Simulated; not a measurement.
# As3O2: a trial structure relaxed, part 3 of 4

The task: take a trial cell of As3O2 to zero force and stress.

DFT PBE, scalar-relativistic, plane waves, PAW. Earlier steps stand in the parts before.

### 4 Full relaxation

The end of the coarse run is made exact in the group found at a tolerance of 0.06 Å and reduced to its primitive cell.

File input.yaml:

```yaml
crystal:
  lattice:
    - [5.0365458725, 0.0, 0.0]
    - [-2.5182729362, 4.3617766729, 0.0]
    - [0.0, 0.0, 4.5074788755]
  atoms:
    - { symbol: As, position: [0.4006726351, 0.4006726351, 0.0] }
    - { symbol: As, position: [0.5993273649, 0.0, 0.0] }
    - { symbol: As, position: [0.0, 0.5993273649, 0.0] }
    - { symbol: O, position: [0.3333333333, 0.6666666667, 0.3210521217] }
    - { symbol: O, position: [0.6666666667, 0.3333333333, 0.6789478783] }
basis:
  ecutwfc: 420
kpoints:
  mp_grid: { grid: [12, 12, 8] }
hamiltonian:
  xc: pbe
scf:
  occupations: { method: gaussian, width: 0.1 }
output:
  forces: true
  stress: true
  eigenvalues: true
  write_density: true
  write_potential: true
  elf: true
  volumetric_format: npy
relax:
  adjacent_minimum: "off"
  f_tol: 0.01
  max_steps: 80
  cell: { stress_tol: 0.05 }
```

On the command line:

```
$ dft run input.yaml --threads 1 --pin off --max-ram 2560MiB --backend cpu --events-out ev --progress --plain --runs-dir out
```

Standard output:

```text
Warning: RAYON_NUM_THREADS=1 ignored (pool sized by the plan → 1); use --threads N
Engine: dft, aarch64-unknown-linux-gnu
Pseudopotentials: kind: paw
Pseudopotential: As, paw, valence charge 15, recommended cutoff 420 eV (normal), As.paw
Pseudopotential: O, paw, valence charge 6, recommended cutoff 420 eV (normal), O.paw
Functional definition: PBE
  parameter kappa = 0.804
  parameter beta = 0.06672455060314922
  exchange = pbe_x(kappa = kappa, mu = beta*pi^2/3)
  correlation = pbe_c(beta = beta)
Crystal: 5 atoms, lattice volume = 99.022 Å³
Basis set: ecut = 420 eV, 2001 PW (Γ), exchange–correlation on 72×72×64 points (8 copies of the dense FFT grid, shifted against one another)
Bands: 35, of which v1, the nominal top of the filled ones, is band 29 counted from 1 (28 counted from 0)
Symmetry: 6 space group operations
Space group: P321 (ITA 150), of the structure as read, at distance tolerance 4.6e-5 Å
k-points: 131 of 1152 (time reversal used)
Non-local potential: As, projectors of the file, l = 0: 2, l = 1: 2, l = 2: 3, l = 3: 1
Non-local potential: O, projectors of the file, l = 0: 2, l = 1: 2, l = 2: 1
PAW form: soft (Blöchl's): semilocal exchange-correlation on the pseudo side does not see the compensation charge
PAW one-centre angular grid: As, 590 points (default); XC on 64 Gauss nodes
PAW one-centre angular grid: O, 110 points (default); XC on 64 Gauss nodes
Initial density: superposition of atomic densities (neutral atoms: chi_scale 0, normalization atom), corrected by the library's trained network
Initial wavefunctions: pseudopotential atomic-orbital guess
Functional: x = pbe(κ = 0.804, μ = 0.2195149727645171), c = pbe(β = 0.06672455060314922)
SCF iter   1: F=—  HF=-15697.919050 eV  |F-HF|=—  |Δ(HF+E_count)|=         —  Δρ=5.80e-3  dr2=3.49e-2  ethr=1.77e-3  ⟨swp⟩=6.0  Hψ=18357  notcnv=0  defer=1
preconditioner: auto → LDOS  [metal: Δε(μ)=0.022 eV  Ē_g=10.297 eV  σ=0.100 eV  W_gap=0.12  n_scr=20 (ndim 8)  ℏωp=19.4 eV  f_vac=0.165  D(μ)=2.04/eV (n_scr^D=8)  β→1.0]
SCF iter   2: F=—  HF=-15697.923831 eV  |F-HF|=—  |Δ(HF+E_count)|=   4.78e-3  Δρ=4.19e-3  dr2=2.65e-2  ethr=6.12e-5  ⟨swp⟩=2.0  Hψ=9983  notcnv=0  defer=235
SCF iter   3: F=—  HF=-15697.916553 eV  |F-HF|=—  |Δ(HF+E_count)|=   7.28e-3  Δρ=5.33e-4  dr2=1.98e-4  ethr=4.65e-5  ⟨swp⟩=2.0  Hψ=6392  notcnv=0  defer=235
SCF iter   4: F=—  HF=-15697.916784 eV  |F-HF|=—  |Δ(HF+E_count)|=   2.31e-4  Δρ=1.27e-4  dr2=1.45e-5  ethr=3.47e-7  ⟨swp⟩=2.0  Hψ=8106  notcnv=0  defer=235
SCF iter   5: F=—  HF=-15697.916831 eV  |F-HF|=—  |Δ(HF+E_count)|=   4.64e-5  Δρ=2.65e-5  dr2=7.83e-7  ethr=2.54e-8  ⟨swp⟩=2.0  Hψ=8114  notcnv=0  defer=235
SCF iter   6: F=-15697.916830 eV  HF=-15697.916830 eV  |F-HF|=7.08e-8  |Δ(HF+E_count)|=   1.73e-7  Δρ=9.07e-6  dr2=8.56e-8  ethr=1.75e-10  ⟨swp⟩=14.0  Hψ=42034  notcnv=0
SCF 1 converged in 6 iterations: F = -15697.916830 eV  dr2 = 8.56e-8
relax step   1: F+E_penalty+E_count = -15697.91683047 eV  Δ(F+E_penalty+E_count) = +0.000e0 eV  max|allowed force component| = 4.833e-2 eV/Å  Δτ_max = 0.0000 Å  P = +0.336 GPa  Ω = 99.022 Å³  (6 SCF iters, dr2 threshold 1.00e-7 eV, accepted)
Crystal: 5 atoms, lattice volume = 98.976 Å³
Basis set: ecut = 420 eV, 1977 PW (Γ), exchange–correlation on 72×72×64 points (8 copies of the dense FFT grid, shifted against one another)
Initial density: handed on by an earlier stage of this run
Initial wavefunctions: those handed on with the density
iter 1 solved again at ethr=5.08e-7 eV; its pass at ethr=3.10e-3 eV (dr2=2.90e-4 eV) is discarded
SCF iter   1: F=—  HF=-15697.918834 eV  |F-HF|=—  |Δ(HF+E_count)|=         —  Δρ=8.52e-4  dr2=2.49e-4  ethr=5.08e-7  ⟨swp⟩=3.3  Hψ=23039  notcnv=0
preconditioner: auto → LDOS  [metal: Δε(μ)=0.024 eV  Ē_g=10.284 eV  σ=0.100 eV  W_gap=0.13  n_scr=26 (ndim 8)  ℏωp=19.4 eV  f_vac=0.165  D(μ)=2.15/eV (n_scr^D=8)  β→1.0]
SCF iter   2: F=—  HF=-15697.918892 eV  |F-HF|=—  |Δ(HF+E_count)|=   5.82e-5  Δρ=2.72e-4  dr2=4.72e-5  ethr=4.37e-7  ⟨swp⟩=2.0  Hψ=6368  notcnv=0
SCF iter   3: F=—  HF=-15697.918882 eV  |F-HF|=—  |Δ(HF+E_count)|=   1.01e-5  Δρ=4.19e-5  dr2=1.10e-6  ethr=8.28e-8  ⟨swp⟩=2.0  Hψ=6359  notcnv=0
SCF iter   4: F=-15697.918882 eV  HF=-15697.918882 eV  |F-HF|=1.01e-7  |Δ(HF+E_count)|=   1.25e-7  Δρ=1.11e-5  dr2=1.38e-7  ethr=8.77e-10  ⟨swp⟩=9.2  Hψ=34653  notcnv=0
SCF 2 converged in 4 iterations: F = -15697.918882 eV  dr2 = 1.38e-7
  Residual-converged pass: ⟨swp⟩=1.0  Hψ=5110  notcnv=0  max |occ|·‖R‖ = 6.9e-9 eV (tolerance 1.0e-8 eV)  dr2=1.38e-7  dr2_onsite=5.58e-8  max |Δocc| = 5.5e-11
relax step   2: F+E_penalty+E_count = -15697.91888186 eV  Δ(F+E_penalty+E_count) = -2.051e-3 eV  max|allowed force component| = 3.737e-2 eV/Å  Δτ_max = 0.0090 Å  P = +0.062 GPa  Ω = 98.976 Å³  energy of the carried Pulay correction = +7.237e-5 eV  (4 SCF iters, dr2 threshold 5.00e-7 eV, accepted)
Crystal: 5 atoms, lattice volume = 98.176 Å³
Basis set: ecut = 420 eV, 1953 PW (Γ), exchange–correlation on 72×72×64 points (8 copies of the dense FFT grid, shifted against one another)
iter 1 solved again at ethr=2.86e-6 eV; its pass at ethr=3.10e-3 eV (dr2=1.63e-3 eV) is discarded
SCF iter   1: F=—  HF=-15697.921489 eV  |F-HF|=—  |Δ(HF+E_count)|=         —  Δρ=1.84e-3  dr2=1.46e-3  ethr=2.86e-6  ⟨swp⟩=2.1  Hψ=22321  notcnv=0
preconditioner: auto → LDOS  [metal: Δε(μ)=0.006 eV  Ē_g=10.260 eV  σ=0.100 eV  W_gap=0.03  n_scr=26 (ndim 8)  ℏωp=19.5 eV  f_vac=0.159  D(μ)=2.23/eV (n_scr^D=20)  β→1.0]
SCF iter   2: F=—  HF=-15697.921438 eV  |F-HF|=—  |Δ(HF+E_count)|=   5.19e-5  Δρ=6.32e-4  dr2=2.60e-4  ethr=2.56e-6  ⟨swp⟩=2.0  Hψ=6366  notcnv=0
SCF iter   3: F=—  HF=-15697.921370 eV  |F-HF|=—  |Δ(HF+E_count)|=   6.76e-5  Δρ=9.60e-5  dr2=7.17e-6  ethr=4.55e-7  ⟨swp⟩=2.0  Hψ=6362  notcnv=0
SCF iter   4: F=—  HF=-15697.921419 eV  |F-HF|=—  |Δ(HF+E_count)|=   4.88e-5  Δρ=1.75e-5  dr2=2.88e-7  ethr=1.26e-8  ⟨swp⟩=2.7  Hψ=8152  notcnv=0
SCF iter   5: F=-15697.921419 eV  HF=-15697.921419 eV  |F-HF|=4.00e-9  |Δ(HF+E_count)|=   3.36e-8  Δρ=4.04e-6  dr2=1.42e-8  ethr=1.53e-10  ⟨swp⟩=9.4  Hψ=35893  notcnv=0
SCF 3 converged in 5 iterations: F = -15697.921419 eV  dr2 = 1.42e-8
relax step   3: F+E_penalty+E_count = -15697.92141882 eV  Δ(F+E_penalty+E_count) = -2.537e-3 eV  max|allowed force component| = 1.278e-2 eV/Å  Δτ_max = 0.0209 Å  P = -0.048 GPa  Ω = 98.176 Å³  energy of the carried Pulay correction = +1.334e-3 eV  (5 SCF iters, dr2 threshold 8.73e-8 eV, accepted)
[... 10 lines left out ...]
relax step   4: F+E_penalty+E_count = -15697.92137042 eV  Δ(F+E_penalty+E_count) = +4.840e-5 eV  max|allowed force component| = 2.725e-2 eV/Å  Δτ_max = 0.0181 Å  P = +0.031 GPa  Ω = 98.262 Å³  energy of the carried Pulay correction = +1.198e-3 eV  (6 SCF iters, dr2 threshold 1.02e-8 eV, accepted)
[... 9 lines left out ...]
relax step   5: F+E_penalty+E_count = -15697.92234284 eV  Δ(F+E_penalty+E_count) = -9.724e-4 eV  max|allowed force component| = 1.687e-2 eV/Å  Δτ_max = 0.0082 Å  P = -0.072 GPa  Ω = 97.828 Å³  energy of the carried Pulay correction = +1.886e-3 eV  (5 SCF iters, dr2 threshold 4.64e-8 eV, accepted)
[... 9 lines left out ...]
relax step   6: F+E_penalty+E_count = -15697.92280242 eV  Δ(F+E_penalty+E_count) = -4.596e-4 eV  max|allowed force component| = 4.330e-3 eV/Å  Δτ_max = 0.0026 Å  P = +0.012 GPa  Ω = 97.568 Å³  energy of the carried Pulay correction = +2.302e-3 eV  (5 SCF iters, dr2 threshold 3.70e-8 eV, accepted)
[... 11 lines left out ...]
relax step   7: F+E_penalty+E_count = -15697.92161798 eV  Δ(F+E_penalty+E_count) = +1.184e-3 eV  max|allowed force component| = 5.015e-3 eV/Å  Δτ_max = 0.0000 Å  P = -0.015 GPa  Ω = 97.568 Å³  stress off target by 6.87e-2 GPa  SCF on the basis re-selected at this cell (its energy is not comparable with the rows above)  (6 SCF iters)
[... 11 lines left out ...]
relax step   8: F+E_penalty+E_count = -15697.92258097 eV  Δ(F+E_penalty+E_count) = -9.630e-4 eV  max|allowed force component| = 1.318e-3 eV/Å  Δτ_max = 0.0126 Å  P = -0.002 GPa  Ω = 97.112 Å³  energy of the carried Pulay correction = +6.892e-4 eV  (5 SCF iters, dr2 threshold 1.18e-8 eV, accepted)
[... 11 lines left out ...]
relax step   9: F+E_penalty+E_count = -15697.92278383 eV  Δ(F+E_penalty+E_count) = -2.029e-4 eV  max|allowed force component| = 6.076e-4 eV/Å  Δτ_max = 0.0038 Å  P = +0.003 GPa  Ω = 96.987 Å³  energy of the carried Pulay correction = +8.755e-4 eV  (7 SCF iters, accepted)
iter 1 solved again at ethr=4.91e-8 eV; its pass at ethr=3.10e-3 eV (dr2=2.80e-5 eV) is discarded
SCF iter   1: F=—  HF=-15697.922004 eV  |F-HF|=—  |Δ(HF+E_count)|=         —  Δρ=4.46e-5  dr2=2.61e-7  ethr=4.91e-8  ⟨swp⟩=3.0  Hψ=28846  notcnv=0
preconditioner: auto → LDOS  [metal: Δε(μ)=0.021 eV  Ē_g=10.263 eV  σ=0.100 eV  W_gap=0.12  n_scr=26 (ndim 8)  ℏωp=19.6 eV  f_vac=0.153  D(μ)=2.26/eV (n_scr^D=20)  β→1.0]
SCF iter   2: F=—  HF=-15697.921999 eV  |F-HF|=—  |Δ(HF+E_count)|=   5.07e-6  Δρ=1.34e-5  dr2=1.22e-7  ethr=4.57e-10  ⟨swp⟩=2.0  Hψ=8335  notcnv=0
SCF iter   3: F=—  HF=-15697.921999 eV  |F-HF|=—  |Δ(HF+E_count)|=   2.70e-8  Δρ=2.18e-6  dr2=3.11e-9  ethr=2.15e-10  ⟨swp⟩=3.0  Hψ=8451  notcnv=0
SCF iter   4: F=—  HF=-15697.921999 eV  |F-HF|=—  |Δ(HF+E_count)|=  3.49e-10  Δρ=5.26e-7  dr2=3.89e-10  ethr=5.45e-12  ⟨swp⟩=2.0  Hψ=8336  notcnv=0
SCF iter   5: F=—  HF=-15697.921999 eV  |F-HF|=—  |Δ(HF+E_count)|=  1.38e-10  Δρ=2.26e-7  dr2=5.55e-11  ethr=1.00e-12  ⟨swp⟩=6.1  Hψ=21218  notcnv=0
SCF iter   6: F=-15697.921999 eV  HF=-15697.921999 eV  |F-HF|=1.82e-12  |Δ(HF+E_count)|=  1.82e-12  Δρ=3.56e-8  dr2=1.77e-12  ethr=1.00e-12  ⟨swp⟩=5.1  Hψ=17905  notcnv=0
SCF 10 converged in 6 iterations: F = -15697.921999 eV  dr2 = 1.77e-12
relax step  10: F+E_penalty+E_count = -15697.92199917 eV  Δ(F+E_penalty+E_count) = +7.847e-4 eV  max|allowed force component| = 8.527e-4 eV/Å  Δτ_max = 0.0000 Å  P = -0.006 GPa  Ω = 96.987 Å³  stress off target by 2.92e-2 GPa  SCF on the basis re-selected at this cell (its energy is not comparable with the rows above)  (6 SCF iters)
basis re-selected at this cell: Δ(F+E_penalty+E_count) = +7.847e-4 eV, ΔP = -0.009 GPa vs the last step (what re-selecting the basis moved, of the pressure what is left beyond the Pulay correction that the steps carried, after the strain that the cell walked since its last selection, with what the two solves' SCF thresholds leave and, on support functions, any second-order correction that the steps lacked; it is no measure of the basis error at this ecutwfc). This SCF's stress stands 2.92e-2 GPa from its target on what of the cell is left free (relax.cell.stress_tol is 5.00e-2 GPa) and its largest allowed force component is 8.53e-4 eV/Å (relax.f_tol is 1.00e-2 eV/Å): within both
SCF converged after 6 iterations
Free energy (F): -15697.921999 eV
Harris-Foulkes:  -15697.921999 eV  (|F-HF|=1.82e-12)
Internal energy: -15697.910718 eV  (E = F + TS)
E sigma→0 (E₀):  -15697.916358 eV
Entropy (-TS):   -0.011282 eV (-2.256 meV/atom)
Fermi energy:    6.392825 eV
--- Per-component energies (eV) ---
  E_band       = -889.628049
  E_kinetic    = 649.715495
  E_local      = -7111.037353  (includes V_loc(G=0)·N_el)
  E_nonlocal   = -1915.245974
  E_hartree    = 3639.247186
  E_xc         = -382.573753
  E_vxc        = -422.086600  (∫ρ·V_xc dr)
  E_paw        = -5817.467956  (= ΣΔE_a)
  E_vpaw       = 630.527276  (= ΣTr[D̂ρ^β])
  E_aug_tail   = 0.004681  (compensation charges beyond the density's cutoff)
  E_ewald      = -4760.553044
  E_smearing   = -0.011282  (= −TS)
  E_closure    = 0.000000  (closes the sum)
  Σ components = -15697.921999   (vs F -15697.921999, Δ=0.00e0)
--- Forces (eV/Å), atoms counted from 1 ---
  atom   1  As    -0.00001545    -0.00002677     0.00000000
  atom   2  As     0.00003091    -0.00000000    -0.00000000
  atom   3  As    -0.00001545     0.00002677     0.00000000
  atom   4  O      0.00000000     0.00000000     0.00085275
  atom   5  O      0.00000000    -0.00000000    -0.00085275
  max |Σ_I F_I| component: 5.90e-17 eV/Å
--- Stress (GPa, compression-positive) ---
        0.005160       0.000000      -0.000000
        0.000000       0.005160       0.000000
       -0.000000       0.000000      -0.029249
  P = ⅓ Tr σ = -0.0063 GPa (-0.063 kbar)
--- Band table (eV; the first three rows and the last of 131) ---
  k-point 0: bands = ["-29.6069", "-29.5933", "-29.5933", "-29.5809", "-29.5602", "-29.5602", "-29.5446", "-29.5259", "-29.5259", "-29.4875", "-29.4824", "-29.4824", "-29.4768", "-29.4768", "-29.4682", "-12.0045", "-11.1324", "-4.9377", "-2.4658", "-2.4658", "1.0624", "1.6904", "1.6904", "3.2548", "3.6171", "4.6643", "4.6643", "5.8456", "5.8456", "7.3112", "10.4383", "10.5152", "10.5152", "13.7602", "13.8537"]
  k-point 1: bands = ["-29.6069", "-29.5933", "-29.5933", "-29.5809", "-29.5602", "-29.5602", "-29.5446", "-29.5259", "-29.5259", "-29.4875", "-29.4824", "-29.4824", "-29.4768", "-29.4768", "-29.4682", "-11.9721", "-11.1481", "-5.0076", "-2.4368", "-2.4333", "0.8551", "1.6614", "1.7287", "3.2528", "4.0768", "4.3916", "4.6898", "5.6993", "5.9428", "7.4002", "10.0238", "10.5717", "10.5995", "13.7090", "13.9592"]
  k-point 2: bands = ["-29.6070", "-29.5933", "-29.5933", "-29.5809", "-29.5602", "-29.5602", "-29.5446", "-29.5259", "-29.5259", "-29.4875", "-29.4824", "-29.4824", "-29.4768", "-29.4768", "-29.4682", "-11.8851", "-11.1949", "-5.1691", "-2.3606", "-2.3552", "0.4385", "1.6419", "1.7478", "3.6071", "4.0871", "4.4710", "4.7396", "5.5913", "5.8886", "7.6387", "9.2818", "10.7302", "10.7451", "13.6052", "14.0039"]
  k-point 130: bands = ["-29.6128", "-29.6128", "-29.5741", "-29.5718", "-29.5620", "-29.5620", "-29.5338", "-29.5338", "-29.5275", "-29.4923", "-29.4923", "-29.4902", "-29.4750", "-29.4619", "-29.4619", "-11.4534", "-11.4534", "-4.5118", "-4.5118", "-3.2560", "1.9973", "2.1581", "2.1581", "4.2252", "4.2668", "4.2668", "6.0884", "6.0884", "6.3109", "8.5701", "9.0016", "9.0016", "11.6328", "11.6512", "11.6512"]
--- Relaxed structure (8 steps of the walk, 8 accepted, 2 SCFs on fresh bases) ---
  F+E_penalty+E_count = -15697.92199917 eV   max|allowed force component| = 8.527e-4 eV/Å   (the final SCF, on the basis selected at the relaxed cell)
  cell:  # Å, volume = 96.9875 Å³
    - [5.080697444415139, -2.912054319392665e-11, 4.636755903421064e-18]
    - [-2.54034872218235, 4.400013055820747, -4.63675590335969e-18]
    - [4.149685084691295e-18, -2.395821800666984e-18, 4.338487366036556]
  atoms:
    - { symbol: As, position: [0.40621510410214967, 0.40621510410214956, 1.5394179530168278e-19] }
    - { symbol: As, position: [0.5937848958978504, 4.58441891359788e-19, 3.5242418193725853e-19] }
    - { symbol: As, position: [5.551115123125783e-17, 0.5937848958978504, -4.4540591326010806e-20] }
    - { symbol: O, position: [0.33333333333333326, 0.6666666666666666, 0.3353607029331841] }
    - { symbol: O, position: [0.6666666666666667, 0.33333333333333326, 0.6646392970668158] }
```

Run time: 14 min. Hardware: 1 thread of Arm Neoverse N1, shared host; peak memory 0.58 GiB.

Relaxation path:

```csv
step,E - E(step 1) (eV/cell),largest force component (eV/Å),pressure (GPa),volume (Å³)
1,0.0000,0.0483,0.34,99.02
2,-0.0021,0.0374,0.06,98.98
3,-0.0046,0.0128,-0.05,98.18
4,-0.0045,0.0272,0.03,98.26
5,-0.0055,0.0169,-0.07,97.83
6,-0.0060,0.0043,0.01,97.57
7,-0.0048,0.0050,-0.01,97.57
8,-0.0058,0.0013,0.00,97.11
9,-0.0060,0.0006,0.00,96.99
10,-0.0052,0.0009,-0.01,96.99
```

Step 1 is the start. Steps 7, 10 each repeat the geometry before them on a plane-wave basis chosen anew, so the energy can jump there without any move.

|  | before | after | change |
| --- | --- | --- | --- |
| a (Å) | 5.037 | 5.081 | +0.9 % |
| b (Å) | 5.037 | 5.081 | +0.9 % |
| c (Å) | 4.507 | 4.338 | -3.7 % |
| volume (Å³/atom) | 19.80 | 19.40 | -2.1 % |
| shortest distance (Å) | 2.111 | 2.120 | +0.4 % |
| space group (0.01 Å) | P321 | P321 | same |

Forces and stress were held to the start's 6 operations: a distortion of lower symmetry was not tested.

Density in a lattice plane of the grid's cell (edges 5.08 and 5.08 Å, at 0.000 of the third edge), which holds As.

Ten even steps from '0' (0.05 e/Å³) to '9' (31.93 e/Å³):
```
000000000000366410000000
000000000000122100000000
000000000000000000000000
000000000000000000000000
000000000000000000000000
122100000000000000000000
563100000000000000000002
973000000000000000000026
741000000000000000000137
200000000123200000000123
000000001476300000000000
000000014895100000000000
000000014652000000000000
000000012210000000000000
000000000000000000000000
000000000000000000000000
000000000000000000000000
000000000000001221000000
000000000000025641000000
000000000000269841000000
```
Columns run along the first of these edges and rows up along the second, over one cell in 24 and 20 even steps from the bottom left corner. Atoms in the plane (fractional): As at (0.41, 0.41), As at (0.59, 0.00), As at (1.00, 0.59).

ELF in the same plane.

Ten even steps from '0' (0.06) to '9' (0.75):
```
011223356776323469997300
356665556776445799863101
899887655677678888631136
999987554456677765312479
998887533334556543225799
755676422223455554357998
333565321234667765568975
533664323456777765678743
335764345666678765677632
467654567543467654567543
777656775332367543456666
776567863442466422346777
655679863334664212345677
434789975567643222345555
224799998887533334556543
124899999875445566777642
014789987655666677888742
012456655567765446899841
001122334677643336999730
000011235787425447999620
```
Columns run along the first of these edges and rows up along the second, over one cell in 24 and 20 even steps from the bottom left corner. Atoms in the plane (fractional): As at (0.41, 0.41), As at (0.59, 0.00), As at (1.00, 0.59).

Both are smooth fields of the valence electrons: close to the nuclei they are not physical.

The highest ELF values outside the cores: 0.86 beside O, off the lines to its neighbours, 0.6 Å from O; 0.77 beside As, off the lines to its neighbours, 0.9 Å from As.

(Continued in part 4 of 4.)
